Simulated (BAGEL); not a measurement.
# singlet CH2NOSn+, step by step

Aim: a single-point energy (singlet CH2NOSn+, HF/ANO-RCC-VDZP), then the energy (doublet CH2NOSn, NEVPT2(3,3)/ANO-RCC-VDZP) of CH2NOSn. 

The results are computed with BAGEL 1.2.2.

## Step 1: Starting point

CH2NOSn+: 6 atoms, total charge +1, spin state singlet. SMILES of the parent species: `O=C=[N][SnH2]`. One bond was lengthened or shortened from a relaxed shape. That shape belongs to the parent species and isn't relaxed for this state.

Bond lengths: O1–C2 1.169 Å, C2–N3 1.200 Å, N3–Sn4 2.028 Å, Sn4–H5 1.720 Å, Sn4–H6 1.980 Å. Angles: O1–C2–N3 177.0°, C2–N3–Sn4 143.1°, N3–Sn4–H5 103.3°, N3–Sn4–H6 104.0°, H5–Sn4–H6 112.0°.

## Step 2: The energy at HF/ANO-RCC-VDZP (DKH2, density fitting with AutoAux) (run 1)

The input, hf.json:

```json
{ "bagel": [

{
  "title": "molecule",
  "basis": "ano-rcc-vdzp.json",
  "df_basis": "ano-rcc-vdzp-autoaux.json",
  "angstrom": false,
  "dkh": true,
  "geometry": [
    { "atom": "O", "xyz": [  3.13595704, -4.34573892,  1.99289572 ] },
    { "atom": "C", "xyz": [  2.18939322, -2.59112821,  1.04293040 ] },
    { "atom": "N", "xyz": [  1.31860743, -0.73163770,  0.08105980 ] },
    { "atom": "Sn", "xyz": [ -1.85065226,  0.67375161, -1.55412021 ] },
    { "atom": "H", "xyz": [ -0.72834391,  2.13394299, -4.23280700 ] },
    { "atom": "H", "xyz": [ -3.14280352,  3.13505564,  0.94977635 ] }
  ]
},
{ "title": "hf", "charge": 1 },
{ "title": "print", "file": "orbitals.molden", "orbitals": true }

]}
```

The basis set ANO-RCC-VDZP is read from a file made from the Basis Set Exchange's data (not shown).

Started as:

```bash
BAGEL_NUM_THREADS=1 BAGEL hf.json > hf.out
```

Standard output:

```text
* using 1 threads per process

  ===============================================================
  ===============================================================

  *** Geometry ***

  { "atom" : "O", "xyz" : [      3.135957,     -4.345739,      1.992896 ] },
  { "atom" : "C", "xyz" : [      2.189393,     -2.591128,      1.042930 ] },
  { "atom" : "N", "xyz" : [      1.318607,     -0.731638,      0.081060 ] },
  { "atom" : "Sn", "xyz" : [     -1.850652,      0.673752,     -1.554120 ] },
  { "atom" : "H", "xyz" : [     -0.728344,      2.133943,     -4.232807 ] },
  { "atom" : "H", "xyz" : [     -3.142804,      3.135056,      0.949776 ] },

  Number of auxiliary basis functions:     1086

  Since a DF basis is specified, we compute 2- and 3-index integrals:
    o Being stored without compression. Storage requirement is 0.078 GB

  Number of basis functions:       95
  Number of electrons      :       73

    * METHOD: MOLECULE                             2.43

  *** RHF ***

  === Nuclear Repulsion ===
   280.8098943609

      * DIIS with orbital gradients will be used.

  === RHF iteration (ano-rcc-vdzp.json) ===
      0      -6340.37586514          0.01793447           0.51
      1      -6340.49660612          0.01390771           0.50
      2      -6340.60657917          0.00207199           0.48
      3      -6340.60913560          0.00114564           0.48
      4      -6340.60991643          0.00018735           0.49
      5      -6340.60995580          0.00007262           0.50
      6      -6340.60996378          0.00002886           0.50
      7      -6340.60996605          0.00001167           0.49
      8      -6340.60996633          0.00000692           0.49
      9      -6340.60996638          0.00000353           0.50
     10      -6340.60996641          0.00000191           0.49
     11      -6340.60996643          0.00000074           0.49
     12      -6340.60996642          0.00000036           0.49
     13      -6340.60996642          0.00000014           0.49
     14      -6340.60996643          0.00000007           0.49
     15      -6340.60996643          0.00000005           0.50
     16      -6340.60996642          0.00000002           0.49
     17      -6340.60996642          0.00000001           0.49
     18      -6340.60996642          0.00000000           0.50
    * SCF iteration converged.

    * Permanent dipole moment:
           (    1.998196,    -0.813462,     1.085538) a.u.

    * METHOD: HF                                  11.29

    * METHOD: PRINT                                0.02

  ===============================================================
```

Wall time 14 s (1 thread of Arm Neoverse V1, shared host); peak memory 0.31 GiB.

## Step 3: Doublet neutral CH2NOSn: the energy at NEVPT2(3,3)/ANO-RCC-VDZP (DKH2, density fitting with AutoAux) (run 2)

The input, calc.json:

```json
{ "bagel" : [

{
  "title" : "molecule",
  "basis" : "ano-rcc-vdzp.json",
  "df_basis" : "ano-rcc-vdzp-autoaux.json",
  "dkh" : true,
  "geometry" : [
    { "atom" : "O", "xyz" : [  3.13595704, -4.34573892,  1.99289572 ] },
    { "atom" : "C", "xyz" : [  2.18939322, -2.59112821,  1.04293040 ] },
    { "atom" : "N", "xyz" : [  1.31860743, -0.73163770,  0.08105980 ] },
    { "atom" : "Sn", "xyz" : [ -1.85065226,  0.67375161, -1.55412021 ] },
    { "atom" : "H", "xyz" : [ -0.72834391,  2.13394299, -4.23280700 ] },
    { "atom" : "H", "xyz" : [ -3.14280352,  3.13505564,  0.94977635 ] }
  ]
},
{
  "title" : "hf",
  "charge" : 1
},
{
  "title" : "casscf",
  "nstate" : 1,
  "nact" : 3,
  "nclosed" : 35,
  "nspin" : 1,
  "active" : [34, 37, 38],
  "maxiter" : 200,
  "natocc" : true
},
{
  "title" : "nevpt2",
  "nstate" : 1,
  "nact" : 3,
  "nclosed" : 35,
  "nspin" : 1,
  "active" : [34, 37, 38],
  "maxiter" : 200,
  "natocc" : true,
  "ncore" : 21
},
{
  "title" : "print",
  "file" : "orbitals.molden",
  "orbitals" : true
}

]}
```

The basis set ANO-RCC-VDZP is read from a file made from the Basis Set Exchange's data (not shown).

Started as:

```bash
BAGEL_NUM_THREADS=1 BAGEL calc.json > calc.out
```

Standard output:

```text
* using 1 threads per process

  ===============================================================
  ===============================================================

  *** Geometry ***

  { "atom" : "O", "xyz" : [      3.135957,     -4.345739,      1.992896 ] },
  { "atom" : "C", "xyz" : [      2.189393,     -2.591128,      1.042930 ] },
  { "atom" : "N", "xyz" : [      1.318607,     -0.731638,      0.081060 ] },
  { "atom" : "Sn", "xyz" : [     -1.850652,      0.673752,     -1.554120 ] },
  { "atom" : "H", "xyz" : [     -0.728344,      2.133943,     -4.232807 ] },
  { "atom" : "H", "xyz" : [     -3.142804,      3.135056,      0.949776 ] },

  Number of auxiliary basis functions:     1086

  Since a DF basis is specified, we compute 2- and 3-index integrals:
    o Being stored without compression. Storage requirement is 0.078 GB

  Number of basis functions:       95
  Number of electrons      :       73

    * METHOD: MOLECULE                             2.42

  *** RHF ***

  === Nuclear Repulsion ===
   280.8098943609

      * DIIS with orbital gradients will be used.

  === RHF iteration (ano-rcc-vdzp.json) ===
      0      -6340.37586514          0.01793447           0.52
      1      -6340.49660612          0.01390771           0.51
      2      -6340.60657917          0.00207199           0.51
      3      -6340.60913560          0.00114564           0.50
      4      -6340.60991643          0.00018735           0.51
      5      -6340.60995580          0.00007262           0.50
      6      -6340.60996378          0.00002886           0.51
      7      -6340.60996605          0.00001167           0.51
      8      -6340.60996633          0.00000692           0.51
      9      -6340.60996638          0.00000353           0.51
     10      -6340.60996641          0.00000191           0.52
     11      -6340.60996643          0.00000074           0.51
     12      -6340.60996642          0.00000036           0.52
     13      -6340.60996642          0.00000014           0.51
     14      -6340.60996643          0.00000007           0.51
     15      -6340.60996643          0.00000005           0.52
     16      -6340.60996642          0.00000002           0.51
     17      -6340.60996642          0.00000001           0.52
     18      -6340.60996642          0.00000000           0.52
    * SCF iteration converged.

    * Permanent dipole moment:
           (    1.998196,    -0.813462,     1.085538) a.u.

    * METHOD: HF                                  11.68

  ---------------------------
      CASSCF calculation
  ---------------------------

    ==== Active orbitals : =====
         Orbital 34
         Orbital 37
         Orbital 38
    ============================

    * nstate   :      1
    * nclosed  :     35
    * nact     :      3
    * nvirt    :     57
  === CASSCF iteration (ano-rcc-vdzp.json) ===

    * Using the second-order algorithm

      0  0     -6340.90351911     9.65e-03      0.20

      1  0     -6340.92953534     5.62e-04      2.39

      2  0     -6340.94652211     7.24e-04      2.06

      3  0     -6340.94788667     9.50e-05      2.25

      4  0     -6340.94790419     2.66e-05      2.26

      5  0     -6340.94790496     7.15e-06      2.37

      6  0     -6340.94790500     1.93e-06      2.40

      7  0     -6340.94790501     5.50e-07      2.36

      8  0     -6340.94790500     1.65e-07      2.38

      9  0     -6340.94790501     5.16e-08      2.27

     10  0     -6340.94790501     2.11e-08      2.22

     11  0     -6340.94790501     6.14e-09      1.99

    * Second-order optimization converged. *

     guess   0:   closed 1..                  open .1.

  === FCI iteration ===

      0  0     -6340.92656242     4.41e-02      0.00
      1  0     -6340.94766734     3.80e-03      0.00
      2  0     -6340.94789912     6.23e-04      0.00
      3  0     -6340.94790479     1.03e-04      0.00
      4  0     -6340.94790499     2.82e-05      0.00
      5  0     -6340.94790501     3.67e-06      0.00
      6  0     -6340.94790501     1.52e-06      0.00
      7  0 *   -6340.94790501     1.59e-15      0.00

     * ci vector, state   0, <S^2> = 0.7500
       2a.     0.9870288727
       .a2     0.1271874149
       .2a    -0.0706023929
       a.2     0.0533706305

    * METHOD: CASSCF                              27.30

    * freezing 21 orbitals

  === DF-NEVPT2 calculation ===

    * 3-index integral transformation done
    * assembly done

      NEVPT2 correlation energy:   -0.9443476565      0.33

          (+0)     -0.7805137849
          (+0)'    -0.0717230645
          (+1)     -0.0161980252
          (+1)'    -0.0079377937
          (+2)     -0.0003477535
          (-1)     -0.0484168948
          (-1)'    -0.0103098958
          (-2)     -0.0089004441

      NEVPT2 total energy:       -6341.8922526616

    * METHOD: NEVPT2                               1.14

    * METHOD: PRINT                                0.02

  ===============================================================
```

Run time: 43 s. Hardware: 1 thread of Arm Neoverse V1, shared host; peak memory 0.33 GiB.

## Step 4: Outcome

| quantity | value |
| --- | --- |
| run 1, HF/ANO-RCC-VDZP: total energy | -6340.60997 Eh |
| run 1, HF/ANO-RCC-VDZP: HOMO energy | -16.78 eV |
| run 1, HF/ANO-RCC-VDZP: LUMO energy | -7.93 eV |
| run 1, HF/ANO-RCC-VDZP: HOMO–LUMO gap | 8.85 eV |
| doublet neutral CH2NOSn: total energy | -6341.89225 Eh |
